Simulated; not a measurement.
# TaBe3Se5: a trial structure relaxed, part 3 of 3

Where does this trial cell of TaBe3Se5 go when cell and atoms are let free?

DFT PBE, scalar-relativistic, plane waves, PAW. Earlier steps stand in the parts before.

## Step 5: Spin check on a coarse mesh

The input, input.yaml:

```yaml
crystal:
  lattice:
    - [5.2549687511, 0.0, 0.0]
    - [-2.6274843755, 4.5509364345, 0.0]
    - [0.0, 0.0, 8.2996610316]
  atoms:
    - { symbol: Ta, position: [0.0, 0.0, 0.5], spin: 1.0 }
    - { symbol: Be, position: [0.5, 0.0, 0.0] }
    - { symbol: Be, position: [0.0, 0.5, 0.0] }
    - { symbol: Be, position: [0.5, 0.5, 0.0] }
    - { symbol: Se, position: [0.0, 0.0, 0.8161300733] }
    - { symbol: Se, position: [0.0, 0.0, 0.1838699267] }
    - { symbol: Se, position: [0.5, 0.0, 0.5] }
    - { symbol: Se, position: [0.0, 0.5, 0.5] }
    - { symbol: Se, position: [0.5, 0.5, 0.5] }
basis:
  ecutwfc: 420
kpoints:
  mp_grid: { grid: [6, 6, 2] }
hamiltonian:
  xc: pbe
scf:
  occupations: { method: gaussian, width: 0.1 }
  lower_state_search: "off"
output:
  forces: true
  stress: true
  eigenvalues: true
  populations: true
magnetization:
  spin_polarized: true
```

Started as:

```bash
$ dft run input.yaml --threads 1 --pin off --max-ram 2560MiB --backend cpu --events-out ev --progress --plain --runs-dir out
```

Output (excerpt; [...] marks lines left out):

```text
[...]
SCF converged after 17 iterations
Magnetization: -0.0000 μB (49.5000 up, 49.5000 down)
Absolute magnetization: 0.0000 μB (∫|ρ↑−ρ↓|, with the PAW one-centre terms)
Spin contamination: 0.0000 ħ² per cell (⟨S²⟩ above its minimum at these occupations)
[...]
Free energy (F): -37551.288337 eV
[...]
E sigma→0 (E₀):  -37551.277881 eV
Entropy (-TS):   -0.020913 eV (-2.324 meV/atom)
Fermi energy:    7.372085 eV
[...]
--- Band table (eV; the first three rows and the last of 28) ---
[...]
--- Löwdin populations: 9 sites ---
  site symbol       q [e]    m [muB]
     0     Ta     12.4062     0.0000
     1     Be      1.1405    -0.0000
     2     Be      1.1405    -0.0000
     3     Be      1.1405    -0.0000
     4     Se     16.7257    -0.0000
     5     Se     16.7257    -0.0000
     6     Se     15.9911    -0.0000
     7     Se     15.9911    -0.0000
     8     Se     15.9911    -0.0000
  spilling = 0.017652 (of n_electrons = 99.000000)
```

Run time: 16 s. Hardware: 1 thread of INTEL XEON PLATINUM 8581C at 2.30GHz (Emerald Rapids), shared host; peak memory 0.69 GiB.

By site:

```
atom  Löwdin electrons
 Ta1             12.41
 Be2              1.14
 Be3              1.14
 Be4              1.14
 Se5             16.73
 Se6             16.73
 Se7             15.99
 Se8             15.99
 Se9             15.99
```

The Löwdin counts miss 1.75 of the 99 electrons, which the atomic orbitals do not span, so they are no charges.

The same cell is solved with trial moments on Ta. The largest site moment that stays is 0.00 μB and the cell's total 0.00 μB. The workflow keeps spin only above 0.25 μB on a site, so the next run goes without spin.

## Step 6: Relaxation on the finer mesh

The end of the coarse run is made exact in the group found at a tolerance of 0.06 Å and reduced to its primitive cell.

input.yaml, as its differences from that of step 5:

```diff
@@ -6,3 +6,3 @@
   atoms:
-    - { symbol: Ta, position: [0.0, 0.0, 0.5], spin: 1.0 }
+    - { symbol: Ta, position: [0.0, 0.0, 0.5] }
     - { symbol: Be, position: [0.5, 0.0, 0.0] }
@@ -18,3 +18,3 @@
 kpoints:
-  mp_grid: { grid: [6, 6, 2] }
+  mp_grid: { grid: [12, 12, 6] }
 hamiltonian:
@@ -23,3 +23,2 @@
   occupations: { method: gaussian, width: 0.1 }
-  lower_state_search: "off"
 output:
@@ -28,4 +27,6 @@
   eigenvalues: true
-  populations: true
-magnetization:
-  spin_polarized: true
+relax:
+  adjacent_minimum: "off"
+  f_tol: 0.01
+  max_steps: 80
+  cell: { stress_tol: 0.05 }
```

Started as:

```bash
$ dft run input.yaml --threads 1 --pin off --max-ram 2560MiB --backend cpu --events-out ev --progress --plain --runs-dir out
```

Output:

```text
Warning: RAYON_NUM_THREADS=1 ignored (pool sized by the plan → 1); use --threads N
[... 10 set-up lines as earlier in the session ...]
Crystal: 9 atoms, lattice volume = 198.487 Å³
Basis set: ecut = 420 eV, 3909 PW (Γ), exchange–correlation on 72×72×120 points (8 copies of the dense FFT grid, shifted against one another)
Bands: 60, of which v1, the nominal top of the filled ones, is band 50 counted from 1 (49 counted from 0)
[... 1 set-up line as earlier in the session ...]
Space group: P6/mmm (ITA 191), of the structure as read, at distance tolerance 5.8e-5 Å
k-points: 76 of 864
[... 10 set-up lines as earlier in the session ...]
SCF iter   1: F=—  HF=-37551.515565 eV  |F-HF|=—  |Δ(HF+E_count)|=         —  Δρ=1.07e-2  dr2=1.28e0  ethr=1.77e-3  ⟨swp⟩=7.3  Hψ=16762  notcnv=0
preconditioner: auto → LDOS  [metal: Δε(μ)=0.038 eV  Ē_g=8.063 eV  σ=0.100 eV  W_gap=0.21  n_scr=42 (ndim 8)  ℏωp=16.9 eV  f_vac=0.068  D(μ)=1.39/eV (n_scr^D=2)  β→1.0]
SCF iter   2: F=—  HF=-37551.672615 eV  |F-HF|=—  |Δ(HF+E_count)|=   1.57e-1  Δρ=1.74e-2  dr2=3.51e0  ethr=1.29e-3  ⟨swp⟩=2.9  Hψ=6736  notcnv=0  defer=332  recentre
SCF iter   3: F=—  HF=-37551.358738 eV  |F-HF|=—  |Δ(HF+E_count)|=   3.14e-1  Δρ=3.01e-3  dr2=7.26e-2  ethr=1.29e-3  ⟨swp⟩=2.2  Hψ=6375  notcnv=0  defer=141
SCF iter   4: F=—  HF=-37551.350273 eV  |F-HF|=—  |Δ(HF+E_count)|=   8.46e-3  Δρ=1.01e-3  dr2=3.91e-3  ethr=7.33e-5  ⟨swp⟩=2.0  Hψ=5116  notcnv=0  defer=219
SCF iter   5: F=—  HF=-37551.349968 eV  |F-HF|=—  |Δ(HF+E_count)|=   3.05e-4  Δρ=5.21e-4  dr2=1.34e-3  ethr=3.95e-6  ⟨swp⟩=2.0  Hψ=5858  notcnv=0  defer=219
SCF iter   6: F=—  HF=-37551.349754 eV  |F-HF|=—  |Δ(HF+E_count)|=   2.14e-4  Δρ=1.74e-4  dr2=1.43e-4  ethr=1.36e-6  ⟨swp⟩=1.9  Hψ=4832  notcnv=0  defer=219
SCF iter   7: F=—  HF=-37551.349730 eV  |F-HF|=—  |Δ(HF+E_count)|=   2.39e-5  Δρ=5.33e-5  dr2=1.51e-5  ethr=1.45e-7  ⟨swp⟩=2.0  Hψ=5232  notcnv=0  defer=219
SCF iter   8: F=—  HF=-37551.349742 eV  |F-HF|=—  |Δ(HF+E_count)|=   1.24e-5  Δρ=1.29e-5  dr2=1.52e-6  ethr=1.53e-8  ⟨swp⟩=2.3  Hψ=6469  notcnv=0  defer=246
SCF iter   9: F=-37551.349742 eV  HF=-37551.349742 eV  |F-HF|=3.22e-8  |Δ(HF+E_count)|=   1.61e-7  Δρ=2.48e-6  dr2=3.23e-8  ethr=1.01e-10  ⟨swp⟩=8.6  Hψ=20956  notcnv=0
SCF 1 converged in 9 iterations: F = -37551.349742 eV  dr2 = 3.23e-8
relax step   1: F+E_penalty+E_count = -37551.34974213 eV  Δ(F+E_penalty+E_count) = +0.000e0 eV  max|allowed force component| = 1.860e-1 eV/Å  Δτ_max = 0.0000 Å  P = -0.089 GPa  Ω = 198.487 Å³  (9 SCF iters, dr2 threshold 1.00e-7 eV, accepted)
Crystal: 9 atoms, lattice volume = 196.748 Å³
Basis set: ecut = 420 eV, 3837 PW (Γ), exchange–correlation on 72×72×120 points (8 copies of the dense FFT grid, shifted against one another)
[... 2 set-up lines as earlier in the session ...]
iter 1 solved again at ethr=4.43e-6 eV; its pass at ethr=3.10e-3 eV (dr2=4.38e-3 eV) is discarded
SCF iter   1: F=—  HF=-37551.342981 eV  |F-HF|=—  |Δ(HF+E_count)|=         —  Δρ=1.76e-3  dr2=4.50e-3  ethr=4.43e-6  ⟨swp⟩=2.1  Hψ=20950  notcnv=0
preconditioner: auto → LDOS  [metal: Δε(μ)=0.004 eV  Ē_g=8.053 eV  σ=0.100 eV  W_gap=0.02  n_scr=42 (ndim 8)  ℏωp=17.0 eV  f_vac=0.062  D(μ)=3.61/eV (n_scr^D=22)  β→1.0]
SCF iter   2: F=—  HF=-37551.342642 eV  |F-HF|=—  |Δ(HF+E_count)|=   3.39e-4  Δρ=5.88e-4  dr2=1.65e-3  ethr=4.43e-6  ⟨swp⟩=2.0  Hψ=7124  notcnv=0
SCF iter   3: F=—  HF=-37551.342309 eV  |F-HF|=—  |Δ(HF+E_count)|=   3.32e-4  Δρ=1.40e-4  dr2=8.40e-5  ethr=1.66e-6  ⟨swp⟩=2.0  Hψ=5964  notcnv=0
SCF iter   4: F=—  HF=-37551.342325 eV  |F-HF|=—  |Δ(HF+E_count)|=   1.57e-5  Δρ=2.62e-5  dr2=1.08e-6  ethr=8.48e-8  ⟨swp⟩=2.0  Hψ=5959  notcnv=0
SCF iter   5: F=-37551.342325 eV  HF=-37551.342325 eV  |F-HF|=3.57e-8  |Δ(HF+E_count)|=   1.12e-7  Δρ=6.08e-6  dr2=7.45e-8  ethr=9.09e-10  ⟨swp⟩=5.8  Hψ=18961  notcnv=0
SCF 2 converged in 5 iterations: F = -37551.342325 eV  dr2 = 7.45e-8
relax step   2: F+E_penalty+E_count = -37551.34232524 eV  Δ(F+E_penalty+E_count) = +7.417e-3 eV  max|allowed force component| = 3.068e-1 eV/Å  Δτ_max = 0.0474 Å  P = +0.032 GPa  Ω = 196.748 Å³  energy of the carried Pulay correction = +1.877e-4 eV  (5 SCF iters, dr2 threshold 9.00e-7 eV, rejected (line search))
Crystal: 9 atoms, lattice volume = 198.048 Å³
Basis set: ecut = 420 eV, 3885 PW (Γ), exchange–correlation on 72×72×120 points (8 copies of the dense FFT grid, shifted against one another)
iter 1 solved again at ethr=2.30e-6 eV; its pass at ethr=3.10e-3 eV (dr2=2.27e-3 eV) is discarded
SCF iter   1: F=—  HF=-37551.353634 eV  |F-HF|=—  |Δ(HF+E_count)|=         —  Δρ=1.11e-3  dr2=2.12e-3  ethr=2.30e-6  ⟨swp⟩=2.2  Hψ=19873  notcnv=0
preconditioner: auto → LDOS  [metal: Δε(μ)=0.013 eV  Ē_g=8.041 eV  σ=0.100 eV  W_gap=0.07  n_scr=42 (ndim 8)  ℏωp=16.9 eV  f_vac=0.066  D(μ)=3.82/eV (n_scr^D=22)  β→1.0]
SCF iter   2: F=—  HF=-37551.353585 eV  |F-HF|=—  |Δ(HF+E_count)|=   4.97e-5  Δρ=4.46e-4  dr2=1.09e-3  ethr=2.14e-6  ⟨swp⟩=2.0  Hψ=6812  notcnv=0
SCF iter   3: F=—  HF=-37551.353349 eV  |F-HF|=—  |Δ(HF+E_count)|=   2.36e-4  Δρ=9.53e-5  dr2=2.99e-5  ethr=1.10e-6  ⟨swp⟩=2.0  Hψ=5955  notcnv=0
SCF iter   4: F=—  HF=-37551.353316 eV  |F-HF|=—  |Δ(HF+E_count)|=   3.27e-5  Δρ=1.64e-5  dr2=5.20e-7  ethr=3.02e-8  ⟨swp⟩=2.0  Hψ=5961  notcnv=0
SCF iter   5: F=—  HF=-37551.353366 eV  |F-HF|=—  |Δ(HF+E_count)|=   4.96e-5  Δρ=3.52e-6  dr2=4.89e-8  ethr=5.25e-10  ⟨swp⟩=2.0  Hψ=8136  notcnv=0
SCF iter   6: F=—  HF=-37551.353366 eV  |F-HF|=—  |Δ(HF+E_count)|=   6.00e-9  Δρ=1.14e-6  dr2=4.69e-9  ethr=4.94e-11  ⟨swp⟩=2.0  Hψ=8250  notcnv=0
SCF iter   7: F=—  HF=-37551.353366 eV  |F-HF|=—  |Δ(HF+E_count)|=   1.88e-9  Δρ=3.07e-7  dr2=5.65e-10  ethr=4.74e-12  ⟨swp⟩=2.0  Hψ=8254  notcnv=0
SCF iter   8: F=-37551.353366 eV  HF=-37551.353366 eV  |F-HF|=0.00e0  |Δ(HF+E_count)|=  2.18e-11  Δρ=5.62e-8  dr2=1.01e-11  ethr=1.00e-12  ⟨swp⟩=4.1  Hψ=16238  notcnv=0
SCF 3 converged in 8 iterations: F = -37551.353366 eV  dr2 = 1.01e-11
relax step   3: F+E_penalty+E_count = -37551.35336585 eV  Δ(F+E_penalty+E_count) = -3.624e-3 eV  max|allowed force component| = 5.748e-3 eV/Å  Δτ_max = 0.0174 Å  P = -0.081 GPa  Ω = 198.048 Å³  energy of the carried Pulay correction = +4.715e-5 eV  (8 SCF iters, accepted)
Crystal: 9 atoms, lattice volume = 197.899 Å³
Basis set: ecut = 420 eV, 3861 PW (Γ), exchange–correlation on 72×72×120 points (8 copies of the dense FFT grid, shifted against one another)
iter 1 solved again at ethr=7.36e-8 eV; its pass at ethr=3.10e-3 eV (dr2=7.28e-5 eV) is discarded
SCF iter   1: F=—  HF=-37551.353471 eV  |F-HF|=—  |Δ(HF+E_count)|=         —  Δρ=1.13e-4  dr2=7.39e-5  ethr=7.36e-8  ⟨swp⟩=2.0  Hψ=19108  notcnv=0
preconditioner: auto → LDOS  [metal: Δε(μ)=0.004 eV  Ē_g=8.042 eV  σ=0.100 eV  W_gap=0.02  n_scr=42 (ndim 8)  ℏωp=16.9 eV  f_vac=0.066  D(μ)=3.81/eV (n_scr^D=22)  β→1.0]
SCF iter   2: F=—  HF=-37551.353431 eV  |F-HF|=—  |Δ(HF+E_count)|=   4.06e-5  Δρ=4.34e-5  dr2=5.92e-6  ethr=7.36e-8  ⟨swp⟩=2.0  Hψ=5926  notcnv=0
SCF iter   3: F=—  HF=-37551.353474 eV  |F-HF|=—  |Δ(HF+E_count)|=   4.30e-5  Δρ=8.58e-6  dr2=3.71e-7  ethr=5.98e-9  ⟨swp⟩=2.0  Hψ=6477  notcnv=0
SCF iter   4: F=-37551.353473 eV  HF=-37551.353474 eV  |F-HF|=3.39e-8  |Δ(HF+E_count)|=   8.14e-8  Δρ=2.96e-6  dr2=3.16e-8  ethr=4.15e-11  ⟨swp⟩=6.1  Hψ=18009  notcnv=0
SCF 4 converged in 4 iterations: F = -37551.353473 eV  dr2 = 3.16e-8
relax step   4: F+E_penalty+E_count = -37551.35347350 eV  Δ(F+E_penalty+E_count) = -1.076e-4 eV  max|allowed force component| = 2.201e-3 eV/Å  Δτ_max = 0.0011 Å  P = -0.028 GPa  Ω = 197.899 Å³  energy of the carried Pulay correction = +6.321e-5 eV  (4 SCF iters, dr2 threshold 4.11e-8 eV, accepted)
[... 1 set-up line as earlier in the session ...]
iter 1 solved again at ethr=2.78e-6 eV; its pass at ethr=3.10e-3 eV (dr2=2.75e-3 eV) is discarded
SCF iter   1: F=—  HF=-37551.353385 eV  |F-HF|=—  |Δ(HF+E_count)|=         —  Δρ=3.88e-6  dr2=3.27e-8  ethr=2.78e-6  ⟨swp⟩=2.9  Hψ=24771  notcnv=0
eigensolver tolerance schedule: the retry pair's looser diagonalisation over-reported the residual by 84134.40 of it (diagonalisation noise at an unbounded share of the residual, at the tolerance the schedule requests for it); recorded, not acted on — ethr = c·dr2/N_el stays at c = 1.0e-1
preconditioner: auto → LDOS  [metal: Δε(μ)=0.005 eV  Ē_g=8.043 eV  σ=0.100 eV  W_gap=0.03  n_scr=42 (ndim 8)  ℏωp=16.9 eV  f_vac=0.065  D(μ)=3.80/eV (n_scr^D=22)  β→1.0]
SCF iter   2: F=—  HF=-37551.353408 eV  |F-HF|=—  |Δ(HF+E_count)|=   2.24e-5  Δρ=3.08e-6  dr2=2.91e-8  ethr=3.30e-11  ⟨swp⟩=3.7  Hψ=12164  notcnv=0
SCF iter   3: F=—  HF=-37551.353408 eV  |F-HF|=—  |Δ(HF+E_count)|=   3.25e-8  Δρ=9.57e-7  dr2=1.80e-9  ethr=2.94e-11  ⟨swp⟩=2.0  Hψ=8253  notcnv=0
SCF iter   4: F=-37551.353408 eV  HF=-37551.353408 eV  |F-HF|=7.28e-12  |Δ(HF+E_count)|=  1.46e-10  Δρ=1.49e-7  dr2=6.48e-11  ethr=1.00e-12  ⟨swp⟩=4.2  Hψ=22133  notcnv=0
SCF 5 converged in 4 iterations: F = -37551.353408 eV  dr2 = 6.48e-11
relax step   5: F+E_penalty+E_count = -37551.35340761 eV  Δ(F+E_penalty+E_count) = +6.589e-5 eV  max|allowed force component| = 2.298e-3 eV/Å  Δτ_max = 0.0000 Å  P = -0.028 GPa  Ω = 197.899 Å³  stress off target by 4.84e-2 GPa  SCF on the basis re-selected at this cell (its energy is not comparable with the rows above)  (4 SCF iters)
basis re-selected at this cell: Δ(F+E_penalty+E_count) = +6.589e-5 eV, ΔP = -0.000 GPa vs the last step (what re-selecting the basis moved, of the pressure what is left beyond the Pulay correction that the steps carried, after the strain that the cell walked since its last selection, with what the two solves' SCF thresholds leave and, on support functions, any second-order correction that the steps lacked; it is no measure of the basis error at this ecutwfc). This SCF's stress stands 4.84e-2 GPa from its target on what of the cell is left free (relax.cell.stress_tol is 5.00e-2 GPa) and its largest allowed force component is 2.30e-3 eV/Å (relax.f_tol is 1.00e-2 eV/Å): within both
SCF converged after 4 iterations
Free energy (F): -37551.353408 eV
Harris-Foulkes:  -37551.353408 eV  (|F-HF|=7.28e-12)
Internal energy: -37551.334399 eV  (E = F + TS)
E sigma→0 (E₀):  -37551.343903 eV
Entropy (-TS):   -0.019009 eV (-2.112 meV/atom)
Fermi energy:    7.460911 eV
--- Per-component energies (eV) ---
  E_band       = -2251.965559
  E_kinetic    = 1002.480026
  E_local      = -18400.927095  (includes V_loc(G=0)·N_el)
  E_nonlocal   = -2948.759166
  E_hartree    = 8933.376913
  E_xc         = -791.232073
  E_vxc        = -747.588094  (∫ρ·V_xc dr)
  E_paw        = -18131.723924  (= ΣΔE_a)
  E_vpaw       = 976.076939  (= ΣTr[D̂ρ^β])
  E_aug_tail   = -0.002836  (compensation charges beyond the density's cutoff)
  E_ewald      = -7214.546244
  E_smearing   = -0.019009  (= −TS)
  E_closure    = 0.000000  (closes the sum)
  Σ components = -37551.353408   (vs F -37551.353408, Δ=0.00e0)
--- Forces (eV/Å), atoms counted from 1 ---
  atom   1  Ta    -0.00000000    -0.00000000     0.00000000
  atom   2  Be     0.00000000    -0.00000000     0.00000000
  atom   3  Be     0.00000000     0.00000000     0.00000000
  atom   4  Be     0.00000000    -0.00000000     0.00000000
  atom   5  Se     0.00000000     0.00000000    -0.00229825
  atom   6  Se     0.00000000     0.00000000     0.00229825
  atom   7  Se    -0.00000000     0.00000000     0.00000000
  atom   8  Se    -0.00000000     0.00000000     0.00000000
  atom   9  Se    -0.00000000    -0.00000000     0.00000000
  max |Σ_I F_I| component: 2.00e-26 eV/Å
--- Stress (GPa, compression-positive) ---
       -0.048437       0.000000       0.000000
        0.000000      -0.048437       0.000000
        0.000000       0.000000       0.012820
  P = ⅓ Tr σ = -0.0280 GPa (-0.280 kbar)
--- Band table (eV; the first three rows and the last of 76) ---
  k-point 0: bands = ["-61.9033", "-41.2501", "-41.2335", "-41.2335", "-41.2017", "-41.2017", "-41.1704", "-41.0925", "-41.0743", "-41.0743", "-40.9910", "-40.9910", "-40.9867", "-40.9836", "-40.9681", "-40.9681", "-39.7884", "-39.7884", "-39.7883", "-39.7883", "-39.7869", "-39.7827", "-39.7827", "-39.7815", "-39.7812", "-39.7812", "-28.5051", "-28.5051", "-28.2205", "-9.3752", "-5.3333", "-5.0251", "-5.0251", "-4.4073", "-0.8992", "1.2920", "1.2920", "2.0936", "2.5927", "4.6234", "4.6234", "4.8475", "5.1248", "5.1248", "6.3171", "6.3171", "6.5591", "6.8639", "7.6321", "7.9472", "7.9472", "8.0859", "8.0859", "8.8977", "9.0442", "9.0442", "9.2339", "10.8073", "10.8073", "10.9085"]
  k-point 1: bands = ["-61.9033", "-41.2501", "-41.2335", "-41.2335", "-41.2017", "-41.2017", "-41.1704", "-41.0925", "-41.0743", "-41.0743", "-40.9910", "-40.9910", "-40.9867", "-40.9836", "-40.9681", "-40.9681", "-39.7884", "-39.7884", "-39.7883", "-39.7883", "-39.7871", "-39.7827", "-39.7827", "-39.7814", "-39.7812", "-39.7812", "-28.5051", "-28.5051", "-28.2206", "-9.3749", "-5.3122", "-5.0251", "-5.0251", "-4.4432", "-0.8991", "1.2939", "1.2939", "2.1296", "2.6756", "4.4552", "4.4552", "4.8620", "5.4043", "5.4043", "6.3112", "6.3112", "6.5562", "6.5874", "7.6286", "7.8411", "7.8411", "7.9472", "7.9472", "8.8977", "8.9643", "9.0826", "9.0826", "10.9967", "10.9967", "11.4360"]
  k-point 2: bands = ["-61.9033", "-41.2501", "-41.2335", "-41.2335", "-41.2017", "-41.2017", "-41.1704", "-41.0925", "-41.0743", "-41.0743", "-40.9910", "-40.9910", "-40.9867", "-40.9835", "-40.9681", "-40.9681", "-39.7884", "-39.7884", "-39.7883", "-39.7883", "-39.7873", "-39.7827", "-39.7827", "-39.7812", "-39.7812", "-39.7812", "-28.5051", "-28.5051", "-28.2206", "-9.3744", "-5.2643", "-5.0251", "-5.0251", "-4.5200", "-0.8990", "1.2976", "1.2976", "2.1682", "2.9279", "4.2694", "4.2694", "4.8141", "5.9093", "5.9093", "6.1445", "6.2996", "6.2996", "6.5506", "7.3013", "7.3013", "7.6171", "7.9473", "7.9473", "8.5489", "8.8977", "9.1638", "9.1638", "11.3450", "11.3450", "11.6449"]
  k-point 75: bands = ["-61.9033", "-41.2307", "-41.2307", "-41.2260", "-41.2076", "-41.1974", "-41.1974", "-41.0833", "-41.0833", "-41.0739", "-40.9915", "-40.9874", "-40.9874", "-40.9784", "-40.9784", "-40.9690", "-39.7884", "-39.7884", "-39.7883", "-39.7883", "-39.7874", "-39.7827", "-39.7827", "-39.7812", "-39.7812", "-39.7811", "-28.5044", "-28.5044", "-28.2201", "-7.5943", "-7.5943", "-5.5874", "-5.1485", "-4.4349", "1.4722", "1.4722", "1.6467", "2.4283", "2.4283", "3.4404", "4.0095", "4.0095", "4.9165", "5.4069", "5.4069", "5.4891", "5.4891", "6.2630", "6.9213", "6.9213", "7.9923", "8.6310", "8.6310", "9.1732", "10.7140", "10.7140", "11.4156", "11.4156", "11.5059", "11.5059"]
--- Relaxed structure (4 steps of the walk, 3 accepted, 1 SCFs on fresh bases) ---
  F+E_penalty+E_count = -37551.35340761 eV   max|allowed force component| = 2.298e-3 eV/Å   (the final SCF, on the basis selected at the relaxed cell)
  cell:  # Å, volume = 197.8993 Å³
    - [5.249180297847746, -2.8835672196194572e-11, 0.0]
    - [-2.6245901488989007, 4.545923486995332, 0.0]
    - [0.0, 0.0, 8.293363515983364]
  atoms:
    - { symbol: Ta, position: [7.491037168675067e-37, -2.075561875478641e-36, 0.5] }
    - { symbol: Be, position: [0.5, 4.0389678347315804e-28, -4.934990547492913e-20] }
    - { symbol: Be, position: [0.0, 0.5, -4.934990547492913e-20] }
    - { symbol: Be, position: [0.5, 0.5, -4.934990547492913e-20] }
    - { symbol: Se, position: [3.310882367252906e-36, 1.616366770308953e-36, 0.8183581435399103] }
    - { symbol: Se, position: [3.055534552993265e-36, 1.0102292314493515e-36, 0.18164185646008968] }
    - { symbol: Se, position: [0.5, 4.0389678347315804e-28, 0.5] }
    - { symbol: Se, position: [0.0, 0.5, 0.5] }
    - { symbol: Se, position: [0.5, 0.5, 0.5] }
```

Run time: 2 min. Hardware: 1 thread of INTEL XEON PLATINUM 8581C at 2.30GHz (Emerald Rapids), shared host; peak memory 0.92 GiB.

The steps of the relaxation:

| step | energy from step 1 (eV/cell) | largest force component (eV/Å) | pressure (GPa) | volume (Å³) |
| --- | --- | --- | --- | --- |
| 1 | 0.0000 | 0.1860 | -0.09 | 198.49 |
| 2 | 0.0074 | 0.3068 | 0.03 | 196.75 |
| 3 | -0.0036 | 0.0057 | -0.08 | 198.05 |
| 4 | -0.0037 | 0.0022 | -0.03 | 197.90 |
| 5 | -0.0037 | 0.0023 | -0.03 | 197.90 |

Step 1 is the start. Step 5 repeats the geometry before it on a plane-wave basis chosen anew for that cell, so its energy need not be comparable with the rows above. Step 2 was tried and not accepted.

|  | before | after | change |
| --- | --- | --- | --- |
| a (Å) | 5.255 | 5.249 | -0.1 % |
| b (Å) | 5.255 | 5.249 | -0.1 % |
| c (Å) | 8.300 | 8.293 | -0.1 % |
| volume (Å³/atom) | 22.05 | 21.99 | -0.3 % |
| shortest distance (Å) | 2.624 | 2.625 | 0.0 % |
| space group (0.01 Å) | P6/mmm | P6/mmm | same |

Forces and stress were held to the start's 24 operations: a distortion of lower symmetry was not tested.

## Step 7: Outcome

What follows sums up all 3 parts. Changes of volume or cell count from the first structure of part 1.

| quantity | value |
| --- | --- |
| symmetry at the end (tolerance 0.05 Å) | space group P6/mmm (No. 191) |
| conventional cell | a = 5.249 Å, b = 5.249 Å, c = 8.293 Å, α = 90.00°, β = 90.00°, γ = 120.00° |
| volume | 21.99 Å³/atom |
| energy over the elements | +0.51 eV/atom |
| gap on the mesh | none (metal) |

**Reading.** The space group P6/mmm (No. 191) is kept, and the volume per atom shrinks by 7.4 % from the first guess. With a positive formation energy it can't be a ground state. No finished test with a distortion of lower symmetry is shown, so the end may be a saddle point. The runs treat Ta without spin-orbit coupling. A spin-polarised run here lost its starting moments, which speaks against magnetism, though one start doesn't rule it out. Other magnetic orders were not searched.
